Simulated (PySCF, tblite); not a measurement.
**C3H9BrSi3: geometry, infrared bands and NMR shifts**

Wanted: the infrared bands and NMR shifts of C3H9BrSi3 (`[SiH3]C[SiH2]C#C[SiH2]Br`), by calculation.

Programs: tblite 0.8.0 and PySCF 2.14.0, with density-fitted response routines of our own. Each step states its level of theory. These are calculated values for one molecule in the gas phase, unless marked as measured. Atoms count from 0, in the outputs and in this text.

**1. The molecule as given**

16 atoms, charge 0, multiplicity 1; geometry from: force field or distance geometry start.

Bonds of the start (Å): Si0–C1 1.86, C1–Si2 1.87, Si2–C3 1.80, C3–C4 1.23, C4–Si5 1.81, Si5–Br6 2.23, Si0–H7 1.48, Si0–H8 1.47, Si0–H9 1.47, C1–H10 1.11, C1–H11 1.11, Si2–H12 1.48, Si2–H13 1.47, Si5–H14 1.49, Si5–H15 1.49.

**2. Geometry optimisation with GFN2-xTB**

Job settings and geometry (Å):

```
{"job": {"kind": "relax", "xc": "GFN2-xTB", "basis": "xTB"}, "charge": 0, "multiplicity": 1}
Si    -2.977100    -0.050700     0.273800
C     -1.674000    -0.165000    -1.053700
Si    -0.466600     1.245800    -0.834800
C      1.102800     0.726600    -0.125000
C      2.159300     0.346500     0.386100
Si     3.717300    -0.223800     1.108000
Br     4.683200    -1.842800    -0.086100
H     -3.357300     1.376800     0.334700
H     -2.514500    -0.460700     1.602300
H     -4.180200    -0.800400    -0.129300
H     -1.182500    -1.164300    -1.058000
H     -2.200300    -0.052800    -2.028900
H     -0.204500     1.830800    -2.170400
H     -1.006500     2.346500    -0.024900
H      3.471200    -0.770600     2.471800
H      4.621900     0.934400     1.322900
```

Command:

```bash
OMP_NUM_THREADS=1 python probes_run.py task.json out
```

One launch serves the whole session: the jobs run in the order shown.

The program printed:

```text
step      E/eV     max force
  0    -550.84356    3.513
  1    -550.71173    8.995
  2    -550.99856    0.500
  3    -551.01456    0.362
  4    -551.05535    0.456
  5    -551.07069    0.391
  6    -551.08882    0.252
  7    -551.09552    0.216
  8    -551.10267    0.168
  9    -551.10829    0.188
 10    -551.11411    0.176
 11    -551.11863    0.171
 12    -551.12231    0.174
 13    -551.12514    0.159
 14    -551.12773    0.108
 15    -551.13020    0.122
 16    -551.13249    0.111
 17    -551.13422    0.113
 18    -551.13526    0.078
 19    -551.13602    0.073
 20    -551.13710    0.088
 21    -551.13885    0.157
 22    -551.14102    0.178
 23    -551.14267    0.113
 24    -551.14346    0.056
 25    -551.14390    0.047
 26    -551.14443    0.088
 27    -551.14520    0.112
 28    -551.14617    0.109
 29    -551.14720    0.081
 30    -551.14818    0.072
 31    -551.14906    0.089
 32    -551.14973    0.083
 33    -551.15022    0.049
 34    -551.15068    0.056
 35    -551.15120    0.066
 36    -551.15181    0.095
 37    -551.15236    0.078
 38    -551.15275    0.047
 39    -551.15304    0.035
 40    -551.15337    0.054
 41    -551.15379    0.072
 42    -551.15424    0.060
 43    -551.15463    0.049
 44    -551.15495    0.055
 45    -551.15537    0.070
 46    -551.15610    0.106
 47    -551.15722    0.124
 48    -551.15840    0.097
 49    -551.15918    0.065
 50    -551.15965    0.053
 51    -551.16009    0.081
 52    -551.16075    0.105
 53    -551.16159    0.091
 54    -551.16233    0.064
 55    -551.16282    0.045
 56    -551.16329    0.074
 57    -551.16390    0.092
 58    -551.16457    0.066
 59    -551.16506    0.054
 60    -551.16535    0.043
 61    -551.16565    0.058
 62    -551.16626    0.071
 63    -551.16670    0.058
 64    -551.16705    0.028
 65    -551.16721    0.027
 66    -551.16737    0.036
 67    -551.16762    0.042
 68    -551.16804    0.052
 69    -551.16861    0.072
 70    -551.16922    0.077
 71    -551.16970    0.057
 72    -551.17005    0.042
 73    -551.17040    0.044
 74    -551.17092    0.058
 75    -551.17168    0.079
 76    -551.17257    0.070
 77    -551.17322    0.039
 78    -551.17358    0.047
 79    -551.17383    0.052
 80    -551.17414    0.045
 81    -551.17505    0.048
 82    -551.17598    0.046
 83    -551.17717    0.062
 84    -551.17803    0.065
 85    -551.17898    0.083
 86    -551.17997    0.092
 87    -551.18108    0.093
 88    -551.18206    0.096
 89    -551.18302    0.055
 90    -551.18374    0.063
 91    -551.18456    0.049
 92    -551.18517    0.057
 93    -551.18561    0.047
 94    -551.18588    0.031
 95    -551.18607    0.030
 96    -551.18624    0.035
 97    -551.18646    0.072
 98    -551.18676    0.065
 99    -551.18715    0.051
100    -551.18727    0.026
101    -551.18733    0.025
102    -551.18743    0.028
103    -551.18765    0.049
104    -551.18799    0.073
105    -551.18837    0.084
106    -551.18867    0.085
107    -551.18888    0.032
108    -551.18903    0.035
109    -551.18913    0.034
110    -551.18936    0.033
111    -551.18959    0.039
112    -551.18984    0.040
113    -551.19002    0.036
114    -551.19013    0.030
115    -551.19022    0.028
116    -551.19034    0.039
117    -551.19055    0.058
118    -551.19088    0.062
119    -551.19130    0.051
120    -551.19167    0.040
121    -551.19192    0.045
122    -551.19210    0.038
123    -551.19231    0.039
124    -551.19269    0.048
125    -551.19333    0.078
126    -551.19410    0.090
127    -551.19480    0.069
128    -551.19528    0.072
129    -551.19562    0.074
130    -551.19604    0.056
131    -551.19638    0.072
132    -551.19677    0.053
133    -551.19723    0.041
134    -551.19787    0.043
135    -551.19837    0.035
136    -551.19862    0.047
137    -551.19890    0.040
138    -551.19912    0.036
139    -551.19951    0.039
140    -551.19974    0.041
141    -551.20004    0.025
142    -551.20021    0.023
143    -551.20029    0.018
144    -551.20035    0.018
145    -551.20043    0.017
146    -551.20051    0.020
147    -551.20056    0.012
148    -551.20058    0.013
149    -551.20061    0.013
150    -551.20065    0.020
151    -551.20071    0.025
152    -551.20077    0.020
153    -551.20081    0.017
154    -551.20084    0.011
155    -551.20086    0.015
156    -551.20088    0.016
157    -551.20091    0.012
158    -551.20094    0.017
159    -551.20098    0.023
160    -551.20103    0.025
161    -551.20112    0.027
162    -551.20124    0.024
163    -551.20135    0.024
164    -551.20143    0.022
165    -551.20148    0.019
166    -551.20153    0.017
167    -551.20159    0.017
168    -551.20165    0.017
169    -551.20172    0.023
170    -551.20180    0.026
171    -551.20188    0.028
172    -551.20195    0.021
173    -551.20198    0.013
174    -551.20200    0.009
```

Step by step: (not every step is listed) (the energy doesn't fall at every step)

| step | energy from step 0 (eV) | largest force (eV/Å) |
| --- | --- | --- |
| 0 | 0.0000 | 3.5130 |
| 1 | 0.1318 | 8.9955 |
| 2 | -0.1550 | 0.5005 |
| 3 | -0.1710 | 0.3618 |
| 4 | -0.2118 | 0.4564 |
| 5 | -0.2271 | 0.3906 |
| 6 | -0.2453 | 0.2523 |
| 7 | -0.2520 | 0.2155 |
| 8 | -0.2591 | 0.1683 |
| 24 | -0.2999 | 0.0561 |
| 40 | -0.3098 | 0.0537 |
| 56 | -0.3197 | 0.0741 |
| 72 | -0.3265 | 0.0418 |
| 88 | -0.3385 | 0.0959 |
| 104 | -0.3444 | 0.0733 |
| 120 | -0.3481 | 0.0397 |
| 136 | -0.3551 | 0.0473 |
| 152 | -0.3572 | 0.0197 |
| 168 | -0.3581 | 0.0175 |
| 169 | -0.3582 | 0.0233 |
| 170 | -0.3582 | 0.0256 |
| 171 | -0.3583 | 0.0284 |
| 172 | -0.3584 | 0.0209 |
| 173 | -0.3584 | 0.0135 |
| 174 | -0.3584 | 0.0087 |

Distances of close pairs at the start and the end, largest changes first:

```
   bond  before (Å)  after (Å)  change (Å)
 Si2–C3       1.799      1.856      +0.057
 Si0–C1       1.864      1.901      +0.037
Si5–H14       1.490      1.456      -0.034
 C4–Si5       1.809      1.840      +0.030
 C1–Si2       1.870      1.900      +0.030
Si5–H15       1.485      1.456      -0.029
  C3–C4       1.234      1.211      -0.023
 C1–H11       1.114      1.091      -0.023
```

The final coordinates are the input of the step that follows.

**3. Infrared spectrum with GFN2-xTB**

Job settings and geometry (Å):

```
{"job": {"kind": "ir", "xc": "GFN2-xTB", "basis": "xTB"}, "charge": 0, "multiplicity": 1}
Si    -2.435034    -0.307426     0.505820
C     -1.795850     0.142444    -1.226905
Si    -0.449177     1.481081    -1.286029
C      0.971714     0.880060    -0.254723
C      1.883933     0.458744     0.420556
Si     3.268153    -0.232220     1.415849
Br     4.124066    -1.912849     0.219758
H     -3.013556     0.883900     1.134264
H     -1.328859    -0.805020     1.326367
H     -3.469756    -1.339177     0.390875
H     -1.413043    -0.761743    -1.702500
H     -2.637920     0.470929    -1.837601
H      0.048798     1.687327    -2.652630
H     -0.914424     2.744857    -0.700514
H      2.796374    -0.834387     2.654845
H      4.356982     0.719908     1.581157
```

The program printed:

```text
mode    cm-1     km/mol
  1      -1.8      3.66
  2      31.7      1.45
  3      40.4      2.72
  4      70.3      1.72
  5     119.7      0.69
  6     138.3      3.88
  7     164.0      5.84
  8     197.1      2.91
  9     271.4      5.41
 10     295.9     10.56
 11     390.9     20.87
 12     451.0      3.45
 13     462.0     51.30
 14     481.1    108.47
 15     494.8     20.27
 16     516.4     41.88
 17     554.7     18.79
 18     578.6      1.39
 19     639.2     86.75
 20     700.4    250.57
 21     710.1    619.61
 22     744.1    205.11
 23     767.0    242.87
 24     773.5    244.32
 25     789.2    231.88
 26     794.4    277.23
 27     802.4    297.83
 28     820.1     58.50
 29     877.4    378.81
 30    1023.8      6.63
 31    1139.2     78.24
 32    1453.4      0.12
 33    2205.1    318.48
 34    2218.5    159.93
 35    2242.6    530.83
 36    2246.1    379.91
 37    2247.8     11.88
 38    2255.4    217.53
 39    2317.0    302.04
 40    2332.3    179.84
 41    2967.1     54.64
 42    2977.3     17.28
```

The strongest bands and the atoms that carry them (share of the mass-weighted mode):

| cm⁻¹ | km/mol | atoms |
| --- | --- | --- |
| 710 | 619.6 | H15 22 %, H14 22 %, C1 17 %, H10 13 % |
| 794 | 277.2 | H9 41 %, H7 24 %, H8 16 % |
| 802 | 297.8 | H9 30 %, H7 28 %, H8 13 %, Si0 11 % |
| 877 | 378.8 | C3 33 %, C4 32 %, Si5 16 %, Si2 15 % |
| 2205 | 318.5 | H12 53 %, H13 39 % |
| 2243 | 530.8 | H7 64 %, H9 27 % |
| 2246 | 379.9 | H9 61 %, H7 24 % |
| 2317 | 302.0 | H14 57 %, H15 39 % |

**4. Shielding tensors: PBE0/pcSseg-1**

The job, as its differences from that of step 3:

```diff
@@ -1,2 +1,2 @@
-{"job": {"kind": "ir", "xc": "GFN2-xTB", "basis": "xTB"}, "charge": 0, "multiplicity": 1}
+{"job": {"kind": "nmr", "xc": "PBE0", "basis": "pcSseg-1"}, "charge": 0, "multiplicity": 1}
 Si    -2.435034    -0.307426     0.505820
```

Level: GIAO PBE0/pcSseg-1 NMR shielding, non-relativistic, gas phase.

The program printed:

```text
coarse grid: 64360 points
cycle   1  E = -3561.1693813806  dE = -8.665e-01  |g| = 8.095e-01  |ddm| = 3.828e+00
cycle   2  E = -3561.1575801972  dE =  1.180e-02  |g| = 5.851e-01  |ddm| = 1.037e+00
cycle   3  E = -3561.2225780361  dE = -6.500e-02  |g| = 1.989e-01  |ddm| = 6.965e-01
cycle   4  E = -3561.2308340479  dE = -8.256e-03  |g| = 1.029e-01  |ddm| = 2.161e-01
cycle   5  E = -3561.2333244726  dE = -2.490e-03  |g| = 2.392e-02  |ddm| = 8.319e-02
cycle   6  E = -3561.2334562142  dE = -1.317e-04  |g| = 3.916e-03  |ddm| = 1.900e-02
cycle   7  E = -3561.2334598542  dE = -3.640e-06  |g| = 1.256e-03  |ddm| = 4.683e-03
final grid: 130824 points
cycle   8  E = -3561.2334980866  dE =  1.904e-07  |g| = 1.525e-03  |ddm| = 3.682e-03
cycle   9  E = -3561.2334975892  dE =  4.975e-07  |g| = 2.024e-03  |ddm| = 3.758e-03
cycle  10  E = -3561.2334987182  dE = -1.129e-06  |g| = 3.788e-04  |ddm| = 2.097e-03
cycle  11  E = -3561.2334987544  dE = -3.620e-08  |g| = 4.558e-05  |ddm| = 2.807e-04
cycle  12  E = -3561.2334987549  dE = -4.839e-10  |g| = 7.461e-06  |ddm| = 4.107e-05
converged SCF energy = -3561.2334987549

GIAO shielding tensors (ppm)
atom      isotropic    diamagn.    paramagn.     s11        s22        s33       span
  0 Si     423.232     880.740    -457.508    399.741    404.653    465.302     65.561
  1 C      198.595     258.364     -59.769    188.608    198.513    208.663     20.055
  2 Si     414.955     882.190    -467.235    391.079    397.399    456.388     65.309
  3 C       65.029     265.219    -200.190    -33.958    -22.741    251.786    285.744
  4 C       71.869     265.628    -193.759    -29.845    -15.698    261.149    290.994
  5 Si     396.938     879.325    -482.387    377.209    380.449    433.155     55.947
  6 Br    2719.567    3125.323    -405.756   2507.256   2761.803   2889.641    382.385
  7 H       27.798      29.841      -2.043     24.581     25.769     33.043      8.462
  8 H       27.465      31.356      -3.891     23.216     27.447     31.732      8.516
  9 H       27.578      29.295      -1.717     24.026     25.130     33.578      9.552
 10 H       31.600      33.689      -2.089     27.164     28.614     39.022     11.858
 11 H       31.958      29.212       2.746     26.381     28.674     40.818     14.436
 12 H       26.964      28.644      -1.679     23.045     25.372     32.476      9.431
 13 H       27.240      29.320      -2.079     23.968     25.400     32.353      8.384
 14 H       26.282      28.433      -2.151     21.912     24.744     32.190     10.278
 15 H       26.314      26.261       0.053     21.630     24.749     32.564     10.934
```

It took 34 s on 1 thread of Arm Neoverse V2, shared host; peak memory 0.98 GiB.

The references, computed at this level on geometries of the same kind, shield at (ppm): 1H TMS 31.72, 13C TMS 186.9, 29Si TMS 349.2, 79Br HBr 2622. Their shielding less the atom's gives the shift. The references are single molecules in the gas phase. Atoms listed in one row are averaged.

```
     atoms                            environment  σ (ppm)  δ (ppm)  δ scaled to CDCl3
        C3                          alkyne carbon     65.0    121.9              117.1
        C4                          alkyne carbon     71.9    115.1              110.4
        C1                 sp3 CH2 bonded to 2 Si    198.6    -11.7              -13.3
  H14, H15  hydrogen on a silicon bonded to C, Br    26.30     5.42                  –
  H12, H13    hydrogen on a silicon bonded to 2 C    27.10     4.61                  –
H7, H8, H9      hydrogen on a silicon bonded to C    27.61     4.10                  –
  H10, H11  hydrogen on an sp3 CH2 bonded to 2 Si    31.78    -0.06               0.05
       Si5           silicon bonded to C, Br, 2 H    396.9    -47.8                  –
       Si2             silicon bonded to 2 C, 2 H    415.0    -65.8                  –
       Si0               silicon bonded to C, 3 H    423.2    -74.1                  –
       Br6                   bromine bonded to Si     2720      -98                  –
```

The scaled column applies a straight-line fit of computed shieldings to shifts measured in CDCl3, with any fitted terms for Cl, Br or S neighbours (root-mean-square error 0.16 ppm for H, 1.9 ppm for C).

Charges from the same density, by scheme (e):

```csv
atoms,Mulliken,IAO,Hirshfeld,ESP fit
Si0,0.49,0.61,0.31,0.47
C1,-0.86,-0.82,-0.24,-0.49
Si2,0.69,0.78,0.37,0.56
C3,-0.25,-0.28,-0.13,-0.34
C4,-0.33,-0.33,-0.15,0.02
Si5,0.74,0.76,0.36,0.14
Br6,-0.37,-0.26,-0.12,-0.15
```

Mayer bond orders: Si0–C1 0.91, C1–Si2 0.93, Si2–C3 0.91, C3–C4 2.49, C4–Si5 0.97, Si5–Br6 0.93.

**5. What came out**

| quantity | value |
| --- | --- |
| strongest single infrared mode (GFN2-xTB) | 710 cm⁻¹, 620 km/mol |
| zero-point energy (GFN2-xTB) | 59.0 kcal/mol |
| 13C shifts against TMS (PBE0/pcSseg-1) | 121.9, 115.1, -11.7 ppm |
| 1H shifts against TMS (PBE0/pcSseg-1, means over atoms taken as alike) | 5.42, 4.61, 4.10, -0.06 ppm |
| 29Si shifts against TMS (PBE0/pcSseg-1) | -47.8, -65.8, -74.1 ppm |
| 79Br shifts against HBr (PBE0/pcSseg-1) | -98 ppm |

Over 174 steps the energy fell by 0.358 eV; of the close pairs, Si2–C3 changed most, 1.799 to 1.856 Å. The lowest mode is slightly imaginary (2i cm⁻¹), a soft motion within the noise of the Hessian, so the minimum is not strictly shown. The strongest single mode, at 710 cm⁻¹, is spread over several atoms, H15, H14, C1, H10 among them. GFN2-xTB is a fitted tight-binding method: band positions and strengths are rough. Its intensities can rank the bands wrongly. At PBE0/pcSseg-1: Shielding is most anisotropic at Br6 (span 382 ppm, paramagnetic term -406 ppm). Spin-orbit coupling is left out, which matters for shieldings and couplings at and beside the heavy atoms.
